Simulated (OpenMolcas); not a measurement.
# GaF (SMILES [F][Ga]), step by step

Aim: the energy (HF/ANO-R0), then the excited states (CASSCF(8,7)/ANO-R2), then energy and gradient (CASSCF(8,7)/ANO-R2), then the vertical excitations (MC-PDFT[trevPBE](8,7)/ANO-R2), then the vertical excitations (CASPT2[IPEA 0](8,7)/ANO-R2) of GaF. 

Program for the calculation: OpenMolcas 26.06.

## (1) The molecule

The species is GaF (2 atoms), meant as a singlet with charge 0. SMILES: `[F][Ga]`. Geometry: a GFN2-xTB relaxation, a rough one for these elements and not checked as a minimum.

Bond lengths: F1–Ga2 1.799 Å.

## (2) A single-point energy at HF/ANO-R0 (sfX2C) (run 1)

Contents of step1.input:

```
* FGa Hartree-Fock

&GATEWAY
  BasisSet
  F.ANO-R0....
  F1 0.000000 0.000000 0.000000 angstrom
  End of Basis
  BasisSet
  Ga.ANO-R0....
  Ga2 0.000000 0.000000 1.799150 angstrom
  End of Basis
  Finite
  RX2C

&SEWARD

&SCF
  PrOrbitals
  1 2
```

The run is started by

```sh
$ export MOLCAS_MEM=1860
$ pymolcas step1.input > step1.log
```

The program printed:

```text
--- Start Module: gateway ---
[...]
--- Stop Module: gateway /rc=_RC_ALL_IS_WELL_ ---
--- Start Module: seward ---
[...]
      Basis functions           23
--- Stop Module: seward /rc=_RC_ALL_IS_WELL_ ---
[...]
--- Start Module: scf ---
[...]
       Convergence after  10 Iterations
[...]
::    Total SCF energy                              -2041.6798870913
[...]
      Total spin, S                                     0.0000000000
[...]
      Total electronic charge=   40.000000
      Total            charge=   -0.000000
[...]
      Dipole Moment (debye):
      Origin of the operator (angstrom)=    0.0000    0.0000    1.4104
                   X=  1.1551E-13               Y=  3.7594E-13               Z=  1.0005E-01           Total=  1.0005E-01
      Quadrupole Moment (debye*angstrom):
[...]
--- Stop Module: scf /rc=_RC_ALL_IS_WELL_ ---
[...]
```

Run time: 2.1 s. Hardware: 1 thread of Arm Neoverse V2, shared host; peak memory 0.38 GiB.

## (3) The vertical excitations at CASSCF(8,7)/ANO-R2 (sfX2C, RICD fitting, 4 states averaged) (run 2)

Contents of step2.input:

```
&GATEWAY
  BasisSet
  F.ANO-R0....
  F1 0.000000 0.000000 0.000000 angstrom
  End of Basis
  BasisSet
  Ga.ANO-R0....
  Ga2 0.000000 0.000000 1.799150 angstrom
  End of Basis
  Finite
  RX2C

&SEWARD

&RASSCF
  FileOrb=$CurrDir/step1.ScfOrb
  Spin=1
  Nactel=8 0 0
  Inactive=16
  Ras2=7
  CIRoot=4 4 1
  OrbListing=Nothing
>>> COPY $Project.RunFile RUNFIL1
>>> COPY $Project.RasOrb INPORB

&GATEWAY
  BasisSet
  F.ANO-R2....
  F1 0.000000 0.000000 0.000000 angstrom
  End of Basis
  BasisSet
  Ga.ANO-R2....
  Ga2 0.000000 0.000000 1.799150 angstrom
  End of Basis
  RICD
  Finite
  RX2C

&SEWARD
>>> COPY $Project.RunFile RUNFIL2

&EXPBAS

&RASSCF
  FileOrb=$Project.ExpOrb
  Spin=1
  Nactel=8 0 0
  Inactive=16
  Ras2=7
  CIRoot=4 4 1
  OrbListing=NoCore
```

The run is started by

```sh
$ export MOLCAS_MEM=1860
$ pymolcas step2.input > step2.log
```

The program printed:

```text
--- Start Module: gateway ---
[...]
--- Stop Module: gateway /rc=_RC_ALL_IS_WELL_ ---
[...]
      Basis functions           23
[...]
      Number of active orbitals                  7
[...]
      Spin quantum number                      0.0
[...]
      Active orbitals                            7
[...]
      Number of CSFs                           490
[...]
      Number of root(s) required                 4
[...]
      Convergence after  8 iterations
[...]
      printout of CI-coefficients larger than  0.05 for root  1
      energy=   -2041.758368
      conf/sym  1111111     Coeff  Weight
             1  2222000  -0.88463 0.78257
             7  222u00d  -0.20142 0.04057
            10  2220002   0.06215 0.00386
            13  22u20d0   0.23582 0.05561
            25  22uu0dd   0.07544 0.00569
            31  2u22d00   0.23582 0.05561
[...]
      Natural orbitals and occupation numbers for root  1
      sym 1:   1.972856   1.937515   1.937515   1.928351   0.083461   0.083461   0.056841
      Natural orbitals and occupation numbers for root  2
      sym 1:   1.918316   1.986830   1.981168   1.023185   1.011165   0.038783   0.040553
      Natural orbitals and occupation numbers for root  3
      sym 1:   1.918315   1.981168   1.986830   1.023185   0.038783   1.011166   0.040553
[...]
::    RASSCF root number  1 Total energy:  -2041.75836830
::    RASSCF root number  2 Total energy:  -2041.61091317
[...]
      Basis functions          104
[...]
--- Start Module: expbas ---
[...]
--- Stop Module: expbas /rc=_RC_ALL_IS_WELL_ ---
--- Start Module: rasscf ---
[...]
      Convergence after 13 iterations
[...]
      Natural orbitals and occupation numbers for root  1
      sym 1:   1.976274   1.985267   1.985265   1.951906   0.033963   0.033965   0.033360
      Natural orbitals and occupation numbers for root  2
      sym 1:   1.937417   1.991182   1.987357   1.010859   1.007745   0.021201   0.044239
      Natural orbitals and occupation numbers for root  3
      sym 1:   1.937417   1.987358   1.991181   1.010859   0.021199   1.007746   0.044240
      Natural orbitals and occupation numbers for root  4
      sym 1:   1.995994   1.502034   1.500741   1.950017   0.519806   0.518556   0.012851
      ************************************************************************************************************************
      *                                                    Final results                                                     *
[...]
::    RASSCF root number  1 Total energy:  -2041.91278123
::    RASSCF root number  2 Total energy:  -2041.70302575
::    RASSCF root number  3 Total energy:  -2041.70302030
::    RASSCF root number  4 Total energy:  -2041.64037569
[...]
      Total electronic charge=   40.000000
      Total            charge=   -0.000000
[...]
      Dipole Moment (debye):
      Origin of the operator (angstrom)=    0.0000    0.0000    1.4104
                   X=  1.3966E-12               Y=  8.4384E-13               Z= -3.1039E+00           Total=  3.1039E+00
      Quadrupole Moment (debye*angstrom):
[...]
--- Stop Module: rasscf /rc=_RC_ALL_IS_WELL_ ---
[...]
```

Run time: 22 s. Hardware: 1 thread of Arm Neoverse V2, shared host; peak memory 0.38 GiB.

The roots found:

```
excited state  energy (eV)
            1        5.708
            2        5.708
            3        7.413
```

## (4) Energy and gradient at CASSCF(8,7)/ANO-R2 (sfX2C, RICD fitting, 4 states averaged, root 1) (run 3)

Contents of step3.input:

```
&gateway
basisset
F.ANO-R2....
F1 0.000000 0.000000 0.000000 angstrom
End of Basis
basisset
Ga.ANO-R2....
Ga2 0.000000 0.000000 1.799150 angstrom
End of Basis
ricd
finite
rx2c
&seward
&rasscf
fileorb=$CurrDir/step2.RasOrb
spin=1
nactel=8 0 0
inactive=16
ras2=7
ciroot=4 4 1
rlxroot=1
orblisting=NoCore
&alaska
```

The run is started by

```sh
$ export MOLCAS_MEM=1860
$ pymolcas step3.input > step3.log
```

The program printed:

```text
--- Start Module: gateway ---
[...]
--- Stop Module: gateway /rc=_RC_ALL_IS_WELL_ ---
[...]
      Basis functions          104
[...]
      Number of active orbitals                  7
[...]
      Spin quantum number                      0.0
[...]
      Active orbitals                            7
[...]
      Number of CSFs                           490
[...]
      Number of root(s) required                 4
[...]
      Convergence after  5 iterations
[...]
      printout of CI-coefficients larger than  0.05 for root  1
      energy=   -2041.912784
      conf/sym  1111111     Coeff  Weight
             1  2222000   0.96130 0.92410
             3  2220200  -0.06431 0.00414
             6  2220020  -0.06431 0.00414
             7  222u00d   0.11233 0.01262
            10  2220002  -0.05953 0.00354
            13  22u20d0  -0.09486 0.00900
[...]
      Natural orbitals and occupation numbers for root  1
      sym 1:   1.976276   1.985273   1.985267   1.951898   0.033962   0.033971   0.033354
      Natural orbitals and occupation numbers for root  2
      sym 1:   1.937416   1.991184   1.987357   1.010857   1.007742   0.021207   0.044236
      Natural orbitals and occupation numbers for root  3
      sym 1:   1.937415   1.987363   1.991180   1.010858   0.021199   1.007746   0.044239
      Natural orbitals and occupation numbers for root  4
      sym 1:   1.995996   1.504914   1.497863   1.950000   0.522594   0.515783   0.012849
      ************************************************************************************************************************
      *                                                    Final results                                                     *
[...]
::    RASSCF root number  1 Total energy:  -2041.91278424
::    RASSCF root number  2 Total energy:  -2041.70303096
::    RASSCF root number  3 Total energy:  -2041.70301302
::    RASSCF root number  4 Total energy:  -2041.64037471
[...]
      Total electronic charge=   40.000000
      Total            charge=   -0.000000
[...]
--- Start Module: mclr ---
[...]
      Dipole Moment (debye):
      Origin of the operator (angstrom)=    0.0000    0.0000    1.4104
                   X= -1.6693E-12               Y= -6.5265E-13               Z=  2.4036E+00           Total=  2.4036E+00
      Quadrupole Moment (debye*angstrom):
[...]
--- Stop Module: mclr /rc=_RC_ALL_IS_WELL_ ---
[...]
--- Start Module: alaska ---
[...]
 *              Molecular gradients               *
 **************************************************
  Irreducible representation: a
 ------------------------------------------------------------------------------------------
                              X                       Y                       Z
 ------------------------------------------------------------------------------------------
  F1               -4.15117412089487E-13    2.90977679741873E-13   -1.68051894406034E-02
  GA2               4.15117412089491E-13   -2.90977679741866E-13    1.68051894407313E-02
 ------------------------------------------------------------------------------------------
--- Stop Module: alaska /rc=_RC_ALL_IS_WELL_ ---
[...]
```

It took 25 s on 1 thread of Arm Neoverse V2, shared host; peak memory 0.22 GiB.

The roots found:

```
excited state  energy (eV)
            1        5.708
            2        5.708
            3        7.413
```

## (5) The vertical excitations at MC-PDFT[trevPBE](8,7)/ANO-R2 (sfX2C, RICD fitting, 4 states averaged) (run 4)

Contents of step4.inp:

```
>>> EXPORT MOLCAS_PRINT=2

&GATEWAY
  BasisSet
  F.ANO-R2....
  F1 0.000000 0.000000 0.000000 angstrom
  End of Basis
  BasisSet
  Ga.ANO-R2....
  Ga2 0.000000 0.000000 1.799150 angstrom
  End of Basis
  RICD
  Finite
  RX2C

&SEWARD

&RASSCF
  FileOrb = $CurrDir/step2.RasOrb
  Spin = 1
  Nactel = 8 0 0
  Inactive = 16
  Ras2 = 7
  CIRoot = 4 4 1
  OrbListing = NoCore
  CMSI

&MCPDFT
  KSDFT = T:revPBE
  MSPDFT
```

The run is started by

```sh
$ export MOLCAS_MEM=1860
$ pymolcas step4.inp > step4.log
```

The program printed:

```text
--- Start Module: gateway ---
[...]
--- Stop Module: gateway /rc=_RC_ALL_IS_WELL_ ---
[...]
      Basis functions          104
[...]
--- Start Module: rasscf ---
[...]
      Number of active orbitals                  7
[...]
      Spin quantum number                      0.0
[...]
      Active orbitals                            7
[...]
      Number of CSFs                           490
[...]
      Number of root(s) required                 4
[...]
      Convergence after  5 iterations
[...]
      printout of CI-coefficients larger than  0.05 for root  1
      energy=   -2041.773575
      conf/sym  1111111     Coeff  Weight
             1  2222000   0.55753 0.31084
             4  222u0d0  -0.78964 0.62353
             7  222u00d   0.06515 0.00424
             9  22200ud  -0.05068 0.00257
            13  22u20d0  -0.05502 0.00303
            31  2u22d00  -0.05501 0.00303
[...]
      Natural orbitals and occupation numbers for root  1
      sym 1:   1.947177   1.985247   1.993511   1.681027   0.026905   0.326787   0.039346
      Natural orbitals and occupation numbers for root  2
      sym 1:   1.946547   1.993208   1.987039   1.678125   0.330236   0.025506   0.039340
      Natural orbitals and occupation numbers for root  3
      sym 1:   1.946547   1.993208   1.987039   1.678125   0.330236   0.025506   0.039340
      Natural orbitals and occupation numbers for root  4
      sym 1:   1.995931   1.505816   1.496948   1.949937   0.523525   0.514883   0.012960
      ************************************************************************************************************************
      *                                                    Final results                                                     *
[...]
::    RASSCF root number  1 Total energy:  -2041.77357477
::    RASSCF root number  2 Total energy:  -2041.77256761
[...]
      Total electronic charge=   40.000000
      Total            charge=   -0.000000
[...]
      Dipole Moment (debye):
      Origin of the operator (angstrom)=    0.0000    0.0000    1.4104
                   X= -1.0034E-02               Y= -7.0149E-03               Z= -3.0950E+00           Total=  3.0951E+00
      Quadrupole Moment (debye*angstrom):
[...]
--- Stop Module: rasscf /rc=_RC_ALL_IS_WELL_ ---
[...]
--- Start Module: mcpdft ---
[...]
 ###    WARNING: Deprecation warning: KSDF should be replaced                ###
 ###    with FUNC keyword                                                    ###
 ###############################################################################
[...]
::    MSPDFT root number  1 Total energy:  -2043.77697022
::    MSPDFT root number  2 Total energy:  -2043.56724403
::    MSPDFT root number  3 Total energy:  -2043.56712975
::    MSPDFT root number  4 Total energy:  -2043.46764751
[...]
--- Stop Module: mcpdft /rc=_RC_ALL_IS_WELL_ ---
[...]
```

Run time: 18 s. Hardware: 1 thread of Arm Neoverse V2, shared host; peak memory 0.18 GiB.

The roots found:

```
excited state  energy (eV)
            1        5.707
            2        5.710
            3        8.417
```

## (6) The excited states at CASPT2[IPEA 0](8,7)/ANO-R2 (sfX2C, RICD fitting, casscf solver NoQune, ipea shift 0 Eh, pt2 variant SS, 4 states averaged) (run 5)

Contents of step5.input:

```
&GATEWAY
 BasisSet
 F.ANO-R2....
 F1 0.000000 0.000000 0.000000 angstrom
 End of Basis
 BasisSet
 Ga.ANO-R2....
 Ga2 0.000000 0.000000 1.799150 angstrom
 End of Basis
 RICD
 Finite
 RX2C

&SEWARD

&RASSCF
 FileOrb
 $CurrDir/step2.RasOrb
 Spin
 1
 Nactel
 8 0 0
 Inactive
 16
 Ras2
 7
 CIRoot
 4 4 1
 NoQune
 OrbListing
 NoCore

&CASPT2
 Multistate
 all
 NoMultistate
 IPEA
 0
 Imaginary
 0.2
```

The run is started by

```sh
$ export MOLCAS_MEM=1860
$ pymolcas step5.input > step5.log
```

The program printed:

```text
--- Start Module: gateway ---
[...]
--- Stop Module: gateway /rc=_RC_ALL_IS_WELL_ ---
[...]
      Basis functions          104
[...]
--- Start Module: rasscf ---
[...]
      Number of active orbitals                  7
[...]
      Spin quantum number                      0.0
[...]
      Active orbitals                            7
[...]
      Number of CSFs                           490
[...]
      Number of root(s) required                 4
[...]
      Convergence after  5 iterations
[...]
      printout of CI-coefficients larger than  0.05 for root  1
      energy=   -2041.912777
      conf/sym  1111111     Coeff  Weight
             1  2222000   0.96130 0.92409
             3  2220200  -0.06430 0.00413
             6  2220020  -0.06430 0.00414
             7  222u00d   0.11234 0.01262
            10  2220002  -0.05953 0.00354
            13  22u20d0  -0.09488 0.00900
[...]
      Natural orbitals and occupation numbers for root  1
      sym 1:   1.976272   1.985267   1.985262   1.951897   0.033966   0.033973   0.033363
      Natural orbitals and occupation numbers for root  2
      sym 1:   1.937408   1.991182   1.987355   1.010859   1.007744   0.021208   0.044243
      Natural orbitals and occupation numbers for root  3
      sym 1:   1.937407   1.987360   1.991179   1.010860   0.021202   1.007747   0.044246
      Natural orbitals and occupation numbers for root  4
      sym 1:   1.995996   1.503843   1.498934   1.950003   0.521558   0.516815   0.012851
      ************************************************************************************************************************
      *                                                    Final results                                                     *
[...]
::    RASSCF root number  1 Total energy:  -2041.91277670
::    RASSCF root number  2 Total energy:  -2041.70303146
[...]
      Total electronic charge=   40.000000
      Total            charge=   -0.000000
[...]
      Dipole Moment (debye):
      Origin of the operator (angstrom)=    0.0000    0.0000    1.4104
                   X=  5.7779E-13               Y=  1.7886E-13               Z= -3.1035E+00           Total=  3.1035E+00
      Quadrupole Moment (debye*angstrom):
[...]
--- Stop Module: rasscf /rc=_RC_ALL_IS_WELL_ ---
[...]
--- Start Module: caspt2 ---
[...]
::    CASPT2 Root  1     Total energy:  -2042.14047808
::    CASPT2 Root  2     Total energy:  -2041.93088316
::    CASPT2 Root  3     Total energy:  -2041.93087151
::    CASPT2 Root  4     Total energy:  -2041.84877510
[...]
--- Stop Module: caspt2 /rc=_RC_ALL_IS_WELL_ ---
[...]
```

Wall time 23 s (1 thread of Arm Neoverse V2, shared host); peak memory 0.19 GiB.

The roots found:

```
excited state  energy (eV)
            1        5.703
            2        5.704
            3        7.938
```

## (7) Outcome

```
                                                                              quantity           value
                                                        run 1, HF/ANO-R0: total energy  -2041.67989 Eh
                                                       run 1, HF/ANO-R0: dipole moment          0.10 D
                                                         run 1, HF/ANO-R0: HOMO energy        -8.71 eV
                                                         run 1, HF/ANO-R0: LUMO energy         2.11 eV
                                                       run 1, HF/ANO-R0: HOMO–LUMO gap        10.82 eV
                            run 2, CASSCF(8,7)/ANO-R2: energy of the lowest of 4 roots  -2041.91278 Eh
                             run 2, CASSCF(8,7)/ANO-R2: dipole moment (CASSCF density)          1.45 D
          run 2, CASSCF(8,7)/ANO-R2: lowest excitation energy within this active space         5.71 eV
                                   run 3, CASSCF(8,7)/ANO-R2: largest force on an atom      0.864 eV/Å
                  run 4, MC-PDFT[trevPBE](8,7)/ANO-R2: energy of the lowest of 4 roots  -2043.77697 Eh
run 4, MC-PDFT[trevPBE](8,7)/ANO-R2: lowest excitation energy within this active space         5.71 eV
                    run 5, CASPT2[IPEA 0](8,7)/ANO-R2: energy of the lowest of 4 roots  -2042.14048 Eh
                     run 5, CASPT2[IPEA 0](8,7)/ANO-R2: dipole moment (CASSCF density)          1.45 D
  run 5, CASPT2[IPEA 0](8,7)/ANO-R2: lowest excitation energy within this active space         5.70 eV
```

The largest force (run 3, CASSCF(8,7)/ANO-R2) is 0.86 eV/Å: the shape isn't a stationary point for this species at this level.
